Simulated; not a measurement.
# Cu27H5C4N slab: levels of theory

Aim: for Cu27H5C4N slab, compare levels of theory; the runs are relaxing the atoms and single point.

Program: an electronic-structure code. Level of theory: DFT PBE+D3(BJ), scalar-relativistic, plane waves, PAW, and further levels as typed in the inputs. These are calculated values, not measurements.

## Step 1: The structure to begin with

It takes space group Cm (No. 8, monoclinic). Conventional cell: a = 13.282 Å, b = 7.669 Å, c = 22.174 Å, α = 90.00°, β = 90.00°, γ = 90.00°. Cu (site symmetry m) has 9 Cu at 2.56 Å as nearest neighbours. Cu (site symmetry 1) is surrounded by 9 Cu at 2.56 Å. Cu (site symmetry 1) is surrounded by 12 Cu at 2.56 Å. Cu (site symmetry m) is surrounded by 12 Cu at 2.56 Å. Only part of the 24 independent sites is listed.

Structure file:

```
Cu N C H
1.0
     7.66857    0.00000    0.00000
     3.83429    6.64118    0.00000
     0.00000    0.00000   22.17424
Cu N C H
27 1 4 5
Direct
  0.11111 0.11111 0.40588
  0.44444 0.11111 0.40588
  0.77778 0.11111 0.40588
  0.11111 0.44444 0.40588
  0.44444 0.44444 0.40588
  0.77778 0.44444 0.40588
  0.11111 0.77778 0.40588
  0.44444 0.77778 0.40588
  0.77778 0.77778 0.40588
  0.88889 0.22222 0.50000
  0.22222 0.22222 0.50000
  0.55556 0.22222 0.50000
  0.88889 0.55556 0.50000
  0.22222 0.55556 0.50000
  0.55556 0.55556 0.50000
  0.88889 0.88889 0.50000
  0.22222 0.88889 0.50000
  0.55556 0.88889 0.50000
  0.00000 0.00000 0.59412
  0.33333 0.00000 0.59412
  0.66667 0.00000 0.59412
  0.00000 0.33333 0.59412
  0.33333 0.33333 0.59412
  0.66667 0.33333 0.59412
  0.00000 0.66667 0.59412
  0.33333 0.66667 0.59412
  0.66667 0.66667 0.59412
  0.35335 0.62664 0.71138
  0.26623 0.50075 0.71138
  0.42540 0.29704 0.71138
  0.61089 0.29704 0.71138
  0.56636 0.50075 0.71138
  0.27204 0.78926 0.71363
  0.10716 0.55100 0.71363
  0.40840 0.16548 0.71363
  0.75945 0.16548 0.71363
  0.67517 0.55100 0.71363
```

## Step 2: Relaxing the atoms: Cu27H5C4N slab, no spin

The input, input.yaml:

```yaml
crystal:
  lattice:
    - [7.668573042, 0.0, 0.0]
    - [3.834286521, 6.6411790651, 0.0]
    - [0.0, 0.0, 22.1742424462]
  atoms:
    - { symbol: Cu, position: [0.1111111111, 0.1111111111, 0.4058763235] }
    - { symbol: Cu, position: [0.4444444444, 0.1111111111, 0.4058763235] }
    - { symbol: Cu, position: [0.7777777778, 0.1111111111, 0.4058763235] }
    - { symbol: Cu, position: [0.1111111111, 0.4444444444, 0.4058763235] }
    - { symbol: Cu, position: [0.4444444444, 0.4444444444, 0.4058763235] }
    - { symbol: Cu, position: [0.7777777778, 0.4444444444, 0.4058763235] }
    - { symbol: Cu, position: [0.1111111111, 0.7777777778, 0.4058763235] }
    - { symbol: Cu, position: [0.4444444444, 0.7777777778, 0.4058763235] }
    - { symbol: Cu, position: [0.7777777778, 0.7777777778, 0.4058763235] }
    - { symbol: Cu, position: [-0.1111111111, 0.2222222222, 0.5] }
    - { symbol: Cu, position: [0.2222222222, 0.2222222222, 0.5] }
    - { symbol: Cu, position: [0.5555555556, 0.2222222222, 0.5] }
    - { symbol: Cu, position: [-0.1111111111, 0.5555555556, 0.5] }
    - { symbol: Cu, position: [0.2222222222, 0.5555555556, 0.5] }
    - { symbol: Cu, position: [0.5555555556, 0.5555555556, 0.5] }
    - { symbol: Cu, position: [-0.1111111111, 0.8888888889, 0.5] }
    - { symbol: Cu, position: [0.2222222222, 0.8888888889, 0.5] }
    - { symbol: Cu, position: [0.5555555556, 0.8888888889, 0.5] }
    - { symbol: Cu, position: [0.0, 0.0, 0.5941236765] }
    - { symbol: Cu, position: [0.3333333333, 0.0, 0.5941236765] }
    - { symbol: Cu, position: [0.6666666667, 0.0, 0.5941236765] }
    - { symbol: Cu, position: [0.0, 0.3333333333, 0.5941236765] }
    - { symbol: Cu, position: [0.3333333333, 0.3333333333, 0.5941236765] }
    - { symbol: Cu, position: [0.6666666667, 0.3333333333, 0.5941236765] }
    - { symbol: Cu, position: [0.0, 0.6666666667, 0.5941236765] }
    - { symbol: Cu, position: [0.3333333333, 0.6666666667, 0.5941236765] }
    - { symbol: Cu, position: [0.6666666667, 0.6666666667, 0.5941236765] }
    - { symbol: "N", position: [0.3533461629, 0.6266410075, 0.7113768366] }
    - { symbol: C, position: [0.2662293135, 0.5007462787, 0.7113768366] }
    - { symbol: C, position: [0.4253997177, 0.2970443287, 0.7113768366] }
    - { symbol: C, position: [0.610889287, 0.2970443287, 0.7113768366] }
    - { symbol: C, position: [0.5663577411, 0.5007462787, 0.7113768366] }
    - { symbol: H, position: [0.2720353001, 0.7892627331, 0.7136317051] }
    - { symbol: H, position: [0.1071612627, 0.5509991556, 0.7136317051] }
    - { symbol: H, position: [0.4084011186, 0.1654805889, 0.7136317051] }
    - { symbol: H, position: [0.7594516258, 0.1654805889, 0.7136317051] }
    - { symbol: H, position: [0.675172915, 0.5509991556, 0.7136317051] }
scf:
  occupations: { method: gaussian, width: 0.1 }
output:
  forces: true
  write_density: true
  write_potential: true
  elf: true
  volumetric_format: npy
hamiltonian:
  xc: pbe
  dispersion: d3bj
kpoints:
  mp_grid: { grid: [4, 4, 1] }
efield:
  axis: 3
  dipole_correction: true
relax:
  f_tol: 0.01
  max_steps: 70
  constraints: [{ sites: [0, 1, 2, 3, 4, 5, 6, 7, 8] }]
  escape_saddle: false
```

Command:

```sh
$ dft run input.yaml --threads 8 --pin off --max-ram 15360MiB --backend cpu --events-out ev --progress --plain --runs-dir out
```

Log:

```text
Warning: RAYON_NUM_THREADS=8 ignored (pool sized by the plan → 8); use --threads N
Engine: dft, aarch64-unknown-linux-gnu
Pseudopotentials: kind: paw
Pseudopotential: Cu, paw, valence charge 19, recommended cutoff 420 eV (normal), Cu.paw
Pseudopotential: N, paw, valence charge 5, recommended cutoff 420 eV (normal), N.paw
Pseudopotential: C, paw, valence charge 4, recommended cutoff 420 eV (normal), C.paw
Pseudopotential: H, paw, valence charge 1, recommended cutoff 420 eV (normal), H.paw
Functional definition: PBE
  parameter kappa = 0.804
  parameter beta = 0.06672455060314922
  exchange = pbe_x(kappa = kappa, mu = beta*pi^2/3)
  correlation = pbe_c(beta = beta)
Crystal: 37 atoms, lattice volume = 1129.298 Å³
Basis set: ecut = 420 eV, 22005 PW (Γ), exchange–correlation on 108×108×300 points (8 copies of the dense FFT grid, shifted against one another)
Bands: 324, of which v1, the nominal top of the filled ones, is band 270 counted from 1 (269 counted from 0)
Symmetry: 2 space group operations
Space group: Cm (ITA 8), of the structure as read, at distance tolerance 1.0e-4 Å
k-points: 7 of 16 (time reversal used)
Non-local potential: Cu, projectors of the file, l = 0: 3, l = 1: 2, l = 2: 3, l = 3: 1
Non-local potential: N, projectors of the file, l = 0: 2, l = 1: 2, l = 2: 1
Non-local potential: C, projectors of the file, l = 0: 2, l = 1: 2, l = 2: 1
Non-local potential: H, projectors of the file, l = 0: 2, l = 1: 1
PAW form: soft (Blöchl's): semilocal exchange-correlation on the pseudo side does not see the compensation charge
PAW one-centre angular grid: Cu, 590 points (default); XC on 64 Gauss nodes
PAW one-centre angular grid: N, 110 points (default); XC on 64 Gauss nodes
PAW one-centre angular grid: C, 110 points (default); XC on 64 Gauss nodes
PAW one-centre angular grid: H, 110 points (default); XC on 64 Gauss nodes
Initial density: superposition of atomic densities (neutral atoms: chi_scale 0, normalization atom), corrected by the library's trained network
Initial wavefunctions: pseudopotential atomic-orbital guess
Functional: x = pbe(κ = 0.804, μ = 0.2195149727645171), c = pbe(β = 0.06672455060314922)
SCF iter   1: F=—  HF=-180349.351481 eV  |F-HF|=—  |Δ(HF+E_count)|=         —  Δρ=3.60e-3  dr2=1.01e0  ethr=1.77e-3  p=0.430 e·Å  D=6.89e-2 V/Å  ΔV_dip=-1.53 eV  dr2_dipole=2.83e-1  V_vac-E_F(+/−)=3.38/4.90 eV  ⟨swp⟩=6.6  Hψ=8931  notcnv=0  defer=195
efield: sawtooth ramp at fractional position 0.0098 (placed from the atoms, in the widest stretch of the axis that holds none; the zero of the levels goes with the place), width 0.1000; the density the first Hamiltonian is built on has a dipole p = 0.430 e·Å; the dipole correction subtracts the counter field D = 6.89e-2 V/Å, which shifts the + side's vacuum level by -1.53 eV against the − side's; the planar-averaged density in the ramp window peaks in size at 7.7e-5 e/Å³
preconditioner: auto → LDOS  [metal: Δε(μ)=0.016 eV  Ē_g=7.848 eV  σ=0.100 eV  W_gap=0.09  n_scr=250 (ndim 8)  ℏωp=19.9 eV  f_vac=0.611  D(μ)=28.22/eV (n_scr^D=188)  β→1.0]
SCF iter   2: F=—  HF=-180349.349551 eV  |F-HF|=—  |Δ(HF+E_count)|=   1.93e-3  Δρ=5.63e-3  dr2=3.75e-1  ethr=1.87e-4  p=0.429 e·Å  D=6.87e-2 V/Å  ΔV_dip=-1.52 eV  dr2_dipole=4.19e-2  V_vac-E_F(+/−)=3.30/4.83 eV  ⟨swp⟩=2.0  Hψ=3783  notcnv=0  defer=322
SCF iter   3: F=—  HF=-180349.335622 eV  |F-HF|=—  |Δ(HF+E_count)|=   1.39e-2  Δρ=3.59e-3  dr2=1.70e-1  ethr=6.96e-5  p=0.417 e·Å  D=6.69e-2 V/Å  ΔV_dip=-1.48 eV  dr2_dipole=2.92e-2  V_vac-E_F(+/−)=3.31/4.80 eV  ⟨swp⟩=2.0  Hψ=3395  notcnv=0  defer=322
SCF iter   4: F=—  HF=-180349.315055 eV  |F-HF|=—  |Δ(HF+E_count)|=   2.06e-2  Δρ=2.30e-3  dr2=8.24e-2  ethr=3.15e-5  p=0.410 e·Å  D=6.57e-2 V/Å  ΔV_dip=-1.46 eV  dr2_dipole=1.25e-2  V_vac-E_F(+/−)=3.34/4.80 eV  ⟨swp⟩=2.0  Hψ=3521  notcnv=0  defer=322
[... 65 lines left out ...]
  atom  18  Cu     0.00011191    -0.00020025     0.00017121
  atom  19  Cu    -0.00010103    -0.00021814     0.00009817
  atom  20  Cu     0.00010103    -0.00021814     0.00009817
  atom  21  Cu     0.00000000     0.00044161     0.00037877
  atom  22  Cu     0.00000000     0.00005986     0.00021454
  atom  23  Cu     0.00004786     0.00005669    -0.00118682
  atom  24  Cu    -0.00004786     0.00005669    -0.00118682
  atom  25  Cu     0.00070285    -0.00020152     0.00078551
  atom  26  Cu     0.00000000    -0.00076880     0.00010155
  atom  27  Cu    -0.00070285    -0.00020152     0.00078551
  atom  28  N      0.00000000     0.00102548    -0.00221826
  atom  29  C     -0.00321812    -0.00196023     0.00033629
  atom  30  C      0.00278300     0.00104137     0.00093240
  atom  31  C     -0.00278300     0.00104137     0.00093240
  atom  32  C      0.00321812    -0.00196023     0.00033629
  atom  33  H      0.00000000    -0.00237996     0.00184049
  atom  34  H      0.00370618     0.00003605     0.00012827
  atom  35  H      0.00042994     0.00120217    -0.00011160
  atom  36  H     -0.00042994     0.00120217    -0.00011160
  atom  37  H     -0.00370618     0.00003605     0.00012827
  max |Σ_I F_I| component: 5.52e-5 eV/Å
--- Band table (eV; the first three rows and the last of 7) ---
[... 4 lines left out ...]
--- Relaxed structure (10 steps of the walk, 10 accepted, 0 SCFs on fresh bases) ---
  F+E_penalty+E_count = -180349.76425594 eV   max|allowed force component| = 3.706e-3 eV/Å
  atoms:
    - { symbol: Cu, position: [0.11111111111666669, 0.1111111111, 0.4058763235] }
    - { symbol: Cu, position: [0.4444444444166666, 0.1111111111, 0.4058763235] }
    - { symbol: Cu, position: [0.7777777778166666, 0.1111111111, 0.4058763235] }
    - { symbol: Cu, position: [0.11111111111666663, 0.4444444444, 0.4058763235] }
    - { symbol: Cu, position: [0.44444444446666675, 0.4444444444, 0.4058763235] }
    - { symbol: Cu, position: [0.7777777778166667, 0.4444444444, 0.4058763235] }
    - { symbol: Cu, position: [0.1111111111166666, 0.7777777778000001, 0.4058763235] }
    - { symbol: Cu, position: [0.44444444441666653, 0.7777777778000001, 0.4058763235] }
    - { symbol: Cu, position: [0.7777777777666665, 0.7777777778000001, 0.4058763235] }
    - { symbol: Cu, position: [-0.11217708158317967, 0.22253575409047066, 0.497889130441954] }
    - { symbol: Cu, position: [0.22297466082604245, 0.22253575409047066, 0.497889130441954] }
    - { symbol: Cu, position: [0.5551142693696719, 0.22310479459398974, 0.49865567396128196] }
    - { symbol: Cu, position: [-0.11092985632663604, 0.5551930459866056, 0.4976657987677489] }
    - { symbol: Cu, position: [0.22229043346396754, 0.5544727010592743, 0.49784744687766663] }
    - { symbol: Cu, position: [0.5565701988100916, 0.5544727010592743, 0.49784744687766663] }
    - { symbol: Cu, position: [-0.11082518589401635, 0.8890602642264385, 0.49753912412096046] }
    - { symbol: Cu, position: [0.22171410285355936, 0.8899051276262145, 0.49674419400724734] }
    - { symbol: Cu, position: [0.555098255000911, 0.8890602642264385, 0.49753912412096046] }
    - { symbol: Cu, position: [0.0011257755004888158, -0.0008121298997918368, 0.5893382962096448] }
    - { symbol: Cu, position: [0.3330196877326364, -0.0008121298997918368, 0.5893382962096448] }
    - { symbol: Cu, position: [0.6680137852704805, -0.002694237207627707, 0.5890472992039283] }
    - { symbol: Cu, position: [1.9796784116482558e-5, 0.3332937397651004, 0.5893673749266485] }
    - { symbol: Cu, position: [0.33151756873121163, 0.3329382015504188, 0.5909747383919677] }
    - { symbol: Cu, position: [0.6688775630517029, 0.3329382015504188, 0.5909747383919677] }
    - { symbol: Cu, position: [-0.00114019831989276, 0.6673684806874062, 0.5894853195743083] }
    - { symbol: Cu, position: [0.3312346731232658, 0.6708639870868018, 0.5870518219579776] }
    - { symbol: Cu, position: [0.6671050509658201, 0.6673684806874062, 0.5894853195743083] }
    - { symbol: N, position: [0.36956748932939154, 0.5941983546745502, 0.716247111729885] }
    - { symbol: C, position: [0.28168339169948536, 0.4758571411381526, 0.7137812895523192] }
    - { symbol: C, position: [0.43537082306638675, 0.2760003241404547, 0.7122075420154743] }
    - { symbol: C, position: [0.6219621861264919, 0.2760003241404547, 0.7122075420154743] }
    - { symbol: C, position: [0.5757928004956954, 0.4758571411381526, 0.7137812895523192] }
    - { symbol: H, position: [0.2938606861795289, 0.7456119609742755, 0.7093058786305094] }
    - { symbol: H, position: [0.11950947198720957, 0.541481193603585, 0.7144900512137446] }
    - { symbol: H, position: [0.4158841776540134, 0.14538287793589785, 0.7127934755747376] }
    - { symbol: H, position: [0.7720662777434217, 0.14538287793589785, 0.7127934755747376] }
    - { symbol: H, position: [0.6723426677425388, 0.541481193603585, 0.7144900512137446] }
```

It took 16 min on 8 threads of Arm Neoverse N1, shared host; peak memory 12 GiB.

Relaxation path:

| step | E - E(step 1) (eV/cell) | largest force component (eV/Å) |
| --- | --- | --- |
| 1 | 0.0000 | 2.3089 |
| 2 | -0.3405 | 1.0453 |
| 3 | -0.4400 | 0.4078 |
| 4 | -0.4504 | 0.2116 |
| 5 | -0.4532 | 0.0431 |
| 6 | -0.4542 | 0.0245 |
| 7 | -0.4546 | 0.0121 |
| 8 | -0.4547 | 0.0059 |
| 9 | -0.4547 | 0.0055 |
| 10 | -0.4548 | 0.0037 |

Step 1 is the start.

The cell repeats along c, and a dipole correction in the vacuum removes the field between the copies.

Atoms 1, 2, 3, 4, 5, 6, 7, 8, 9 (counted from 1; the input counts from 0) are held at their places.

Density in a lattice plane of the grid's cell (edges 7.67 and 7.67 Å, at 0.712 of the third edge), which holds N and C and H.

Values in e/Å³, 12 rows by 12 columns:
```
 0.00  0.00  0.01  0.01  0.00  0.00  0.00  0.00  0.00  0.00  0.00  0.00
 0.00  0.01  0.05  0.15  0.05  0.01  0.00  0.00  0.00  0.00  0.00  0.00
 0.01  0.01  0.07  0.85  0.87  0.07  0.01  0.01  0.00  0.00  0.00  0.00
 0.02  0.09  0.11  0.67  3.02  0.67  0.11  0.09  0.03  0.01  0.00  0.01
 0.06  0.72  0.82  0.97  3.38  3.30  0.98  0.81  0.81  0.07  0.01  0.01
 0.02  0.33  1.60  1.89  1.85  1.48  1.78  1.90  1.68  0.30  0.02  0.00
 0.00  0.03  0.21  0.98  2.18  0.65  0.65  2.13  0.98  0.19  0.03  0.00
-0.01  0.00  0.02  0.15  1.18  1.93  1.20  1.93  1.18  0.15  0.02  0.00
 0.00  0.00  0.00  0.05  0.53  1.93  1.88  1.87  1.96  0.56  0.05  0.00
 0.00  0.00  0.00  0.02  0.27  2.02  0.88  0.46  0.88  1.92  0.30  0.02
 0.00  0.00  0.00  0.00  0.04  0.34  0.31  0.08  0.09  0.33  0.31  0.04
-0.01  0.00  0.00  0.00 -0.01  0.02  0.04  0.02 -0.01  0.02  0.04  0.02
```
Columns run along the first of these edges and rows up along the second, over one cell in 12 and 12 even steps from the bottom left corner. Atoms in the plane (fractional): N at (0.37, 0.59), C at (0.28, 0.48), C at (0.44, 0.28), C at (0.62, 0.28), C at (0.58, 0.48), H at (0.29, 0.75), H at (0.12, 0.54), H at (0.42, 0.15), H at (0.77, 0.15), H at (0.67, 0.54).

ELF in the same plane.

Ten even steps from '0' (0.00) to '9' (1.00):
```
000000000000000000000000
000001000000000000000000
000036751000000000000000
000049998300000000000000
000017999710000000000000
231003799840013210000000
688522566653137873000001
899974573157558999500002
699997578458748999940000
179998227757612899981000
026887413421441378872000
000234578841278764421000
000000268865557874100000
000000135413872155200000
000000147741696147741000
000000279998677679997300
000000059999854469999820
000000017999951127999940
000000000599961002799840
000000000014530000035410
```
Columns run along the first of these edges and rows up along the second, over one cell in 24 and 20 even steps from the bottom left corner. Atoms in the plane (fractional): N at (0.37, 0.59), C at (0.28, 0.48), C at (0.44, 0.28), C at (0.62, 0.28), C at (0.58, 0.48), H at (0.29, 0.75), H at (0.12, 0.54), H at (0.42, 0.15), H at (0.77, 0.15), H at (0.67, 0.54).

Both are smooth fields of the valence electrons: close to the nuclei they are not physical.

Maxima of ELF outside the ion cores: 1.00 at H; 0.92 on the C–C line, 0.7 Å from C; 0.90 on the N–C line, 0.6 Å from N.

## Step 3: Single point: PBE

It takes the final geometry of step 2.

The input, input.yaml:

```yaml
crystal:
  lattice:
    - [7.668573042, 0.0, 0.0]
    - [3.834286521, 6.6411790651, 0.0]
    - [0.0, 0.0, 22.1742424462]
  atoms:
    - { symbol: Cu, position: [0.1111111111, 0.1111111111, 0.4058763235] }
    - { symbol: Cu, position: [0.4444444444, 0.1111111111, 0.4058763235] }
    - { symbol: Cu, position: [0.7777777778, 0.1111111111, 0.4058763235] }
    - { symbol: Cu, position: [0.1111111111, 0.4444444444, 0.4058763235] }
    - { symbol: Cu, position: [0.4444444445, 0.4444444444, 0.4058763235] }
    - { symbol: Cu, position: [0.7777777778, 0.4444444444, 0.4058763235] }
    - { symbol: Cu, position: [0.1111111111, 0.7777777778, 0.4058763235] }
    - { symbol: Cu, position: [0.4444444444, 0.7777777778, 0.4058763235] }
    - { symbol: Cu, position: [0.7777777778, 0.7777777778, 0.4058763235] }
    - { symbol: Cu, position: [-0.1121770816, 0.2225357541, 0.4978891304] }
    - { symbol: Cu, position: [0.2229746608, 0.2225357541, 0.4978891304] }
    - { symbol: Cu, position: [0.5551142694, 0.2231047946, 0.498655674] }
    - { symbol: Cu, position: [-0.1109298563, 0.555193046, 0.4976657988] }
    - { symbol: Cu, position: [0.2222904335, 0.5544727011, 0.4978474469] }
    - { symbol: Cu, position: [0.5565701988, 0.5544727011, 0.4978474469] }
    - { symbol: Cu, position: [-0.1108251859, 0.8890602642, 0.4975391241] }
    - { symbol: Cu, position: [0.2217141029, 0.8899051276, 0.496744194] }
    - { symbol: Cu, position: [0.555098255, 0.8890602642, 0.4975391241] }
    - { symbol: Cu, position: [0.0011257755, -0.0008121299, 0.5893382962] }
    - { symbol: Cu, position: [0.3330196877, -0.0008121299, 0.5893382962] }
    - { symbol: Cu, position: [0.6680137853, -0.0026942372, 0.5890472992] }
    - { symbol: Cu, position: [1.97968e-05, 0.3332937398, 0.5893673749] }
    - { symbol: Cu, position: [0.3315175687, 0.3329382016, 0.5909747384] }
    - { symbol: Cu, position: [0.6688775631, 0.3329382016, 0.5909747384] }
    - { symbol: Cu, position: [-0.0011401983, 0.6673684807, 0.5894853196] }
    - { symbol: Cu, position: [0.3312346731, 0.6708639871, 0.587051822] }
    - { symbol: Cu, position: [0.667105051, 0.6673684807, 0.5894853196] }
    - { symbol: "N", position: [0.3695674893, 0.5941983547, 0.7162471117] }
    - { symbol: C, position: [0.2816833917, 0.4758571411, 0.7137812896] }
    - { symbol: C, position: [0.4353708231, 0.2760003241, 0.712207542] }
    - { symbol: C, position: [0.6219621861, 0.2760003241, 0.712207542] }
    - { symbol: C, position: [0.5757928005, 0.4758571411, 0.7137812896] }
    - { symbol: H, position: [0.2938606862, 0.745611961, 0.7093058786] }
    - { symbol: H, position: [0.119509472, 0.5414811936, 0.7144900512] }
    - { symbol: H, position: [0.4158841777, 0.1453828779, 0.7127934756] }
    - { symbol: H, position: [0.7720662777, 0.1453828779, 0.7127934756] }
    - { symbol: H, position: [0.6723426677, 0.5414811936, 0.7144900512] }
scf:
  occupations: { method: gaussian, width: 0.1 }
output:
  forces: true
hamiltonian:
  xc: pbe
kpoints:
  mp_grid: { grid: [4, 4, 1] }
efield:
  axis: 3
  dipole_correction: true
```

Command:

```sh
$ dft run input.yaml --threads 8 --pin off --max-ram 15360MiB --backend cpu --events-out ev --progress --plain --runs-dir out
```

Log (excerpt; [...] marks lines left out):

```text
Warning: RAYON_NUM_THREADS=8 ignored (pool sized by the plan → 8); use --threads N
[...]
[... 6 set-up lines as earlier in the session ...]
[...]
Crystal: 37 atoms, lattice volume = 1129.298 Å³
Basis set: ecut = 420 eV, 22005 PW (Γ), exchange–correlation on 108×108×300 points (8 copies of the dense FFT grid, shifted against one another)
Bands: 307, of which v1, the nominal top of the filled ones, is band 270 counted from 1 (269 counted from 0)
[... 2 set-up lines as earlier in the session ...]
[...]
SCF converged after 15 iterations
Free energy (F): -180338.236563 eV
[...]
E sigma→0 (E₀):  -180338.164145 eV
Entropy (-TS):   -0.144835 eV (-3.914 meV/atom)
Fermi energy:    2.331455 eV
Dipole field:    D = 0.049772 V/Å  (p = 0.310623 e·Å, saw-weighted, corrected)
Work function:   Φ+ = 3.6599 eV   Φ− = 4.7636 eV
Levels:          The Fermi level and band energies are counted from a zero that moves with the ramp; work functions are not
[...]
--- Forces (eV/Å), atoms counted from 1 ---
  atom   1  Cu     0.00000000     0.02439816    -0.15631976
  atom   2  Cu     0.00966206     0.00966992    -0.11928660
  atom   3  Cu    -0.00966206     0.00966992    -0.11928660
  atom   4  Cu     0.00121676     0.00190420    -0.14843345
  atom   5  Cu     0.00000000    -0.00468280    -0.13335145
  atom   6  Cu    -0.00121676     0.00190420    -0.14843345
  atom   7  Cu    -0.01140284    -0.01847445    -0.16551214
  atom   8  Cu     0.01140284    -0.01847445    -0.16551214
[...]
```

It took 1.9 min on 8 threads of Arm Neoverse N1, shared host; peak memory 8.3 GiB.

(Part 1 of 2 ends here.)
